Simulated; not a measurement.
# Ga2Cl: a trial structure relaxed, part 3 of 4

Aim: relax Ga2Cl from this start, anti-tetragonal zirconia type (P4_2/nmc, No. 137), and see where it ends.

DFT PBE, scalar-relativistic, plane waves, PAW.

## (4) Relaxing cell and atoms (candidate A)

Input file input.yaml:

```yaml
crystal:
  lattice:
    - [-2.8388793824, 2.8388793824, 2.643081386]
    - [2.8388793824, -2.8388793824, 2.643081386]
    - [2.8388793824, 2.8388793824, -2.643081386]
  atoms:
    - { symbol: Ga, position: [0.5, 0.0, 0.5] }
    - { symbol: Ga, position: [0.0, 0.5, 0.5] }
    - { symbol: Cl, position: [0.0, 0.0, 0.0] }
basis:
  ecutwfc: 420
kpoints:
  mp_grid: { grid: [12, 12, 12] }
hamiltonian:
  xc: pbe
scf:
  occupations: { method: gaussian, width: 0.1 }
output:
  forces: true
  stress: true
  eigenvalues: true
relax:
  adjacent_minimum: "off"
  f_tol: 0.01
  max_steps: 80
  cell: { stress_tol: 0.05 }
```

Launch:

```sh
$ dft run input.yaml --threads 1 --pin off --max-ram 2560MiB --backend cpu --events-out ev --progress --plain --runs-dir out
```

The log of the run (excerpt; [...] marks lines left out):

```text
Warning: RAYON_NUM_THREADS=1 ignored (pool sized by the plan → 1); use --threads N
[...]
Pseudopotentials: kind: paw
Pseudopotential: Ga, paw, valence charge 13, recommended cutoff 420 eV (normal), Ga.paw
Pseudopotential: Cl, paw, valence charge 7, recommended cutoff 420 eV (normal), Cl.paw
Functional definition: PBE
[...]
Crystal: 3 atoms, lattice volume = 85.205 Å³
[...]
  cell:  # Å, volume = 86.3888 Å³
    - [-2.8418709141492218, 2.8418709141492218, 2.674168624335402]
    - [2.8418709141492218, -2.8418709141492218, 2.674168624335402]
    - [2.8418709141492218, 2.8418709141492218, -2.674168624335402]
  atoms:
    - { symbol: Ga, position: [0.5, 4.820219541892653e-35, 0.5] }
    - { symbol: Ga, position: [-2.1739861606480686e-34, 0.5, 0.5] }
    - { symbol: Cl, position: [-1.4371973068266434e-34, -3.052131597716855e-35, -1.131984147054958e-34] }
```

It took 53 s on 1 thread of Intel Xeon Platinum 8488C (Sapphire Rapids), shared host; peak memory 0.58 GiB.

The steps of the relaxation:

```
step  E - E(step 1) (eV/cell)  largest force component (eV/Å)  pressure (GPa)  volume (Å³)
   1                   0.0000                          0.0000            0.30        85.20
   2                  -0.0020                          0.0000            0.12        85.91
   3                  -0.0024                          0.0000            0.01        86.39
   4                  -0.0025                          0.0000            0.01        86.39
```

Step 1 is the start. Step 4 repeats the geometry before it on a plane-wave basis chosen anew for that cell, so its energy need not be comparable with the rows above.

Lengths and angles in the start's conventional setting:

|  | before | after | change |
| --- | --- | --- | --- |
| a (Å) | 5.678 | 5.684 | +0.1 % |
| b (Å) | 5.678 | 5.684 | +0.1 % |
| c (Å) | 5.286 | 5.348 | +1.2 % |
| volume (Å³/atom) | 28.40 | 28.80 | +1.4 % |
| shortest distance (Å) | 2.643 | 2.674 | +1.2 % |
| space group (0.01 Å) | I4/mmm | I4/mmm | same |

Forces and stress were held to the start's 16 operations: a distortion of lower symmetry was not tested.

## (5) Changed: mp_grid.shift [0.5, 0.5, 0.5]

input.yaml, as its differences from that of step 4:

```diff
@@ -12,3 +12,3 @@
 kpoints:
-  mp_grid: { grid: [12, 12, 12] }
+  mp_grid: { grid: [12, 12, 12], shift: [0.5, 0.5, 0.5] }
 hamiltonian:
@@ -19,4 +19,4 @@
   forces: true
+  eigenvalues: true
   stress: true
-  eigenvalues: true
 relax:
```

Launch:

```sh
$ dft run input.yaml --threads 1 --pin off --max-ram 2560MiB --backend cpu --events-out ev --progress --plain --runs-dir out
```

The log of the run (excerpt; [...] marks lines left out):

```text
Warning: RAYON_NUM_THREADS=1 ignored (pool sized by the plan → 1); use --threads N
[...]
Pseudopotentials: kind: paw
Pseudopotential: Ga, paw, valence charge 13, recommended cutoff 420 eV (normal), Ga.paw
Pseudopotential: Cl, paw, valence charge 7, recommended cutoff 420 eV (normal), Cl.paw
Functional definition: PBE
[...]
Crystal: 3 atoms, lattice volume = 85.205 Å³
[...]
  cell:  # Å, volume = 86.3463 Å³
    - [-2.8417826067414755, 2.8417826067414755, 2.6730203452796504]
    - [2.8417826067414755, -2.8417826067414755, 2.6730203452796504]
    - [2.8417826067414755, 2.8417826067414755, -2.6730203452796504]
  atoms:
    - { symbol: Ga, position: [0.5, 5.126455727438639e-35, 0.5] }
    - { symbol: Ga, position: [-1.748023168400908e-34, 0.5, 0.5] }
    - { symbol: Cl, position: [-1.4189811626019434e-34, -2.884617876298761e-35, -1.1305090232258984e-34] }
```

It took 53 s on 1 thread of Intel Xeon Platinum 8488C (Sapphire Rapids), shared host; peak memory 0.57 GiB.

| run | ending | energy change | pressure (GPa) | gap (eV) | force (eV/Å) | cycles | time |
| --- | --- | --- | --- | --- | --- | --- | --- |
| step 4 | converged | 0 | 0.0 | 0.00 | 0.00 | - | 53 s |
| variant | converged | +0.5 meV/atom | 0.0 | 0.00 | 0.00 | - | 53 s |

Changing the k-point mesh hardly moves the energy: +0.5 meV/atom.

## (6) Stability test: the unmoved cell on a coarse mesh (candidate A)

Input file input.yaml:

```yaml
crystal:
  lattice:
    - [2.8418709141, -2.8418709141, 2.6741686243]
    - [-2.8418709141, -2.8418709141, 2.6741686243]
    - [0.0, -5.6837418283, -5.3483372487]
  atoms:
    - { symbol: Ga, position: [0.75, 0.75, 0.75] }
    - { symbol: Ga, position: [0.25, 0.25, 0.25] }
    - { symbol: Ga, position: [0.0, 0.0, 0.5] }
    - { symbol: Ga, position: [0.5, 0.5, 0.0] }
    - { symbol: Cl, position: [0.5, 0.5, 0.5] }
    - { symbol: Cl, position: [0.0, 0.0, 0.0] }
basis:
  ecutwfc: 420
kpoints:
  mp_grid: { grid: [6, 6, 4] }
hamiltonian:
  xc: pbe
scf:
  occupations: { method: gaussian, width: 0.1 }
output:
  forces: true
  stress: true
  eigenvalues: true
```

Launch:

```sh
$ dft run input.yaml --threads 1 --pin off --max-ram 2560MiB --backend cpu --events-out ev --progress --plain --runs-dir out
```

The log of the run (excerpt; [...] marks lines left out):

```text
[...]
SCF converged after 7 iterations
Free energy (F): -17291.931692 eV
[...]
E sigma→0 (E₀):  -17291.925164 eV
Entropy (-TS):   -0.013055 eV (-2.176 meV/atom)
Fermi energy:    4.838849 eV
[...]
--- Forces (eV/Å), atoms counted from 1 ---
  atom   1  Ga     0.00000000     0.00000000     0.00000000
  atom   2  Ga     0.00000000     0.00000000     0.00000000
  atom   3  Ga     0.00000000    -0.00000000    -0.00000000
  atom   4  Ga     0.00000000    -0.00000000    -0.00000000
  atom   5  Cl     0.00000000     0.00000000    -0.00000000
  atom   6  Cl    -0.00000000     0.00000000     0.00000000
[...]
--- Stress (GPa, compression-positive) ---
        0.114269       0.000000       0.000000
        0.000000       0.122181       0.096414
        0.000000       0.096414       0.435455
  P = ⅓ Tr σ = 0.2240 GPa (2.240 kbar)
--- Band table (eV; the first three rows and the last of 47) ---
[...]
```

Run time: 14 s. Hardware: 1 thread of Intel Xeon Platinum 8488C (Sapphire Rapids), shared host; peak memory 0.56 GiB.

The cell is 2 times the relaxed one, so that distortions of longer period can show.

[end of part 3 of 4]
